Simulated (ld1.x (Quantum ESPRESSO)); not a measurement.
**A TM potential for ytterbium, from input to tests**

Aim: build the potential from the settings below, then test how well it stands in for the atom: other configurations, scattering, ghost states and the plane-wave cutoff that it needs.

The numbers are computed with ld1.x (Quantum ESPRESSO) 7.5 (LDA (PW92), scalar-relativistic, spin-unpolarised reference atom).

**1. The design**

The settings as typed:

```
element                 : ytterbium (Yb, Z = 70)
type                    : norm-conserving Troullier–Martins (Kleinman–Bylander form)
frozen core             : [Xe]
valence charge          : 16
reference configuration : 4f14 5d0 6s0 6p0 (charge +2)
partial waves           : 6s (bound, empty): rc 2.25 bohr; 6p (bound, empty): rc 3.75 bohr; 5d (bound, empty): rc 3.40 bohr; 4f (bound): rc 1.15 bohr
local potential         : the f channel
core correction         : a·sin(br)/r model core inside 1.05 bohr
```

The nodes and maxima of the atom's own shells, from an earlier all-electron run, set the scale for the radii.

All-electron outer shells of the reference configuration (LDA (PW92), scalar-relativistic, ld1.x):

```
shell  level (eV)  outermost node (bohr)  outermost maximum (bohr)
   5s      -70.01                   0.58                      1.07
   5p      -42.42                   0.62                      1.24
   4f      -17.96                      –                      0.49
   6s      -15.26                   1.45                      2.83
   5d      -13.57                   0.70                      1.85
   6p      -10.29                   1.74                      3.58
```

**2. Generating the potential**

Yb.in reads:

```
 &input
   title='Yb', zed=70., rel=1, dft='PW', iswitch=3,
   config='[Xe] 4f14 5d0 6s0 6p0',
   nld=4, rlderiv=4.05, eminld=-3.0, emaxld=5.0, deld=0.02
 /
 &inputp
   pseudotype=2, tm=.true., lloc=3,
   nlcc=.true., rcore=1.05,
   file_pseudopw='Yb.UPF', file_wfcaegen='ae.wfc', file_wfcncgen='nc.wfc', file_beta='beta', file_chi='chi'
 /
4
6S  1  0   0.00   0.00  2.25  2.25  0.0
6P  2  1   0.00   0.00  3.75  3.75  0.0
5D  3  2   0.00   0.00  3.40  3.40  0.0
4F  4  3  14.00   0.00  1.15  1.15  0.0
 &test
   configts(1)='4f14 5d0 6s0 6p0'
 /
```

Command:

```bash
$ ld1.x < Yb.in > Yb.out
```

What the program wrote to Yb.out (without the banner and most projector matrices):

```text
     Program LD1 v.7.5
     --------------------------- All-electron run ----------------------------

     Yb
     scalar relativistic calculation

     atomic number is 70.00
     dft =PW   lsd =0 sic =0 latt =0  beta=0.20 tr2=1.0E-14
     Exchange-correlation= PW
                           (   1   4   0   0   0   0   0)
     mesh =1269 r(mesh) =  99.63413 a.u. xmin = -7.00 dx = 0.01250
     1 Ry =  13.60569312 eV, c = 137.03599908

     n l     nl                  e(Ry)          e(Ha)          e(eV)
     1 0     1S 1( 2.00)     -4498.6115     -2249.3057    -61206.7273
     2 0     2S 1( 2.00)      -763.1561      -381.5780    -10383.2673
     2 1     2P 1( 6.00)      -672.9738      -336.4869     -9156.2749
     3 0     3S 1( 2.00)      -172.8033       -86.4017     -2351.1092
     3 1     3P 1( 6.00)      -145.6229       -72.8114     -1981.2999
     4 0     4S 1( 2.00)       -34.8162       -17.4081      -473.6986
     4 1     4P 1( 6.00)       -25.8913       -12.9457      -352.2693
     3 2     3D 1(10.00)      -112.4762       -56.2381     -1530.3171
     5 0     5S 1( 2.00)        -5.1460        -2.5730       -70.0144
     5 1     5P 1( 6.00)        -3.1179        -1.5590       -42.4216
     4 2     4D 1(10.00)       -14.1460        -7.0730      -192.4657
     4 3     4F 1(14.00)        -1.3201        -0.6600       -17.9606
     5 2     5D 1( 0.00)        -0.9972        -0.4986       -13.5681
     6 0     6S 1( 0.00)        -1.1215        -0.5607       -15.2582
     6 1     6P 1( 0.00)        -0.7565        -0.3782       -10.2927

     final scf error:  1.3E-15 reached in  34 iterations

     Etot =  -28100.935796 Ry,  -14050.467898 Ha, -382332.708907 eV

     Ekin =   30620.163595 Ry,   15310.081797 Ha,  416608.549244 eV
     Encl =  -69120.715711 Ry,  -34560.357855 Ha, -940435.246399 eV
     Eh   =   10967.276892 Ry,    5483.638446 Ha,  149217.403789 eV
     Exc  =    -567.660572 Ry,    -283.830286 Ha,   -7723.415541 eV

     normalization and overlap integrals

     s(1S/1S) =  1.000000  <r> =   0.0197  <r2> =    0.0005  r(max) =   0.0125
     s(2S/2S) =  1.000000  <r> =   0.0834  <r2> =    0.0082  r(max) =   0.0708
     s(2P/2P) =  1.000000  <r> =   0.0742  <r2> =    0.0067  r(max) =   0.0572
     s(3S/3S) =  1.000000  <r> =   0.2169  <r2> =    0.0538  r(max) =   0.1997
     s(3P/3P) =  1.000000  <r> =   0.2164  <r2> =    0.0543  r(max) =   0.1972
     s(4S/4S) =  1.000000  <r> =   0.4882  <r2> =    0.2692  r(max) =   0.4557
     s(4P/4P) =  1.000000  <r> =   0.5186  <r2> =    0.3062  r(max) =   0.4790
     s(3D/3D) =  1.000000  <r> =   0.1962  <r2> =    0.0451  r(max) =   0.1595
     s(5S/5S) =  1.000000  <r> =   1.2066  <r2> =    1.6419  r(max) =   1.0661
     s(5P/5P) =  1.000000  <r> =   1.4404  <r2> =    2.3640  r(max) =   1.2386
     s(4D/4D) =  1.000000  <r> =   0.5605  <r2> =    0.3651  r(max) =   0.4912
     s(4F/4F) =  1.000000  <r> =   0.7794  <r2> =    0.8322  r(max) =   0.4851
     s(5D/5D) =  1.000000  <r> =   2.3836  <r2> =    6.6983  r(max) =   1.8478
     s(6S/6S) =  1.000000  <r> =   3.1842  <r2> =   11.3607  r(max) =   2.8264
     s(6P/6P) =  1.000000  <r> =   4.0143  <r2> =   18.1259  r(max) =   3.5841

     ------------------------ End of All-electron run ------------------------

     --------------------- Generating NC pseudopotential ---------------------

      Generating local pot.: lloc=3, matching radius rcloc =   1.1500

      Computing core charge for nlcc:

       r > 1.05 : true rho core
       r < 1.05 : rho core = a sin(br)/r    a=  11.28  b=   2.12

      Integrated core pseudo-charge :  11.74

      Wfc   6S  rcut= 2.229  Using Troullier-Martins method

      Wfc   6P  rcut= 3.768  Using Troullier-Martins method

      Wfc   5D  rcut= 3.409  Using Troullier-Martins method

     ------------------- End of pseudopotential generation -------------------

     [... the all-electron block is printed once more ...]


     Computing logarithmic derivative in   4.03608
     Computing logarithmic derivative in   4.03608
     Computing the partial wave expansion
     R is outside the sphere for l=    0 j= 0.00
     R is outside the sphere for l=    1 j= 0.00
     R is outside the sphere for l=    2 j= 0.00
       no projector for channel:   3

     ---------------------- Testing the pseudopotential ----------------------

     Yb
     scalar relativistic calculation

     atomic number is 70.00   valence charge is 16.00
     dft =PW   lsd =0 sic =0 latt =0  beta=0.20 tr2=1.0E-14
     mesh =1269 r(mesh) =  99.63413 xmin = -7.00 dx = 0.01250

     n l     nl             e AE (Ry)        e PS (Ry)    De AE-PS (Ry)
     4 3     4F   1(14.00)       -1.32008       -1.32007       -0.00001
     3 2     5D   1( 0.00)       -0.99723       -0.99723        0.00000
     1 0     6S   1( 0.00)       -1.12146       -1.12145       -0.00000
     2 1     6P   1( 0.00)       -0.75650       -0.75650        0.00000

     eps = 1.3E-15  iter = 28

     Etot =  -28100.935796 Ry,  -14050.467898 Ha, -382332.708907 eV
     Etotps =  -252.804901 Ry,    -126.402451 Ha,   -3439.585907 eV

     Ekin =     523.020873 Ry,     261.510436 Ha,    7116.061492 eV
     Encl =    -947.333033 Ry,    -473.666516 Ha,  -12889.122530 eV
     Ehrt =     224.916671 Ry,     112.458336 Ha,    3060.147208 eV
     Ecxc =     -53.409412 Ry,     -26.704706 Ha,    -726.672076 eV
     (Ecc =     -15.452727 Ry,      -7.726364 Ha,    -210.245067 eV)

     ---------------------- End of pseudopotential test ----------------------
```

Wall time 2.9 s (1 thread of Neoverse-V2, shared host). (Generation and the later configuration tests together.)

All-electron and pseudo partial waves u(r) = r·R(r), from the program's wave files:

| r (bohr) | 6s AE | 6s PS |
| --- | --- | --- |
| 0.188 | -0.1185 | 0.0783 |
| 0.375 | 0.2012 | 0.1421 |
| 0.562 | 0.0051 | 0.1821 |
| 0.750 | -0.2512 | 0.1969 |
| 0.938 | -0.3323 | 0.1950 |
| 1.125 | -0.2656 | 0.1906 |
| 1.312 | -0.1209 | 0.1968 |
| 1.500 | 0.0502 | 0.2246 |
| 1.688 | 0.2154 | 0.2827 |
| 1.875 | 0.3579 | 0.3714 |
| 2.062 | 0.4719 | 0.4725 |
| 2.250 | 0.5568 | 0.5568 |
| 2.438 | 0.6135 | 0.6135 |
| 2.625 | 0.6455 | 0.6455 |
| 2.812 | 0.6568 | 0.6568 |
| 3.000 | 0.6517 | 0.6517 |
| 3.188 | 0.6338 | 0.6338 |
| 3.375 | 0.6066 | 0.6066 |
| 3.562 | 0.5728 | 0.5728 |
| 3.750 | 0.5348 | 0.5348 |
| 3.938 | 0.4945 | 0.4945 |
| 4.125 | 0.4538 | 0.4538 |
| 4.312 | 0.4134 | 0.4134 |
| 4.500 | 0.3741 | 0.3741 |
| 4.688 | 0.3367 | 0.3367 |
| 4.875 | 0.3017 | 0.3017 |

(Continued in part 2 of 2.)
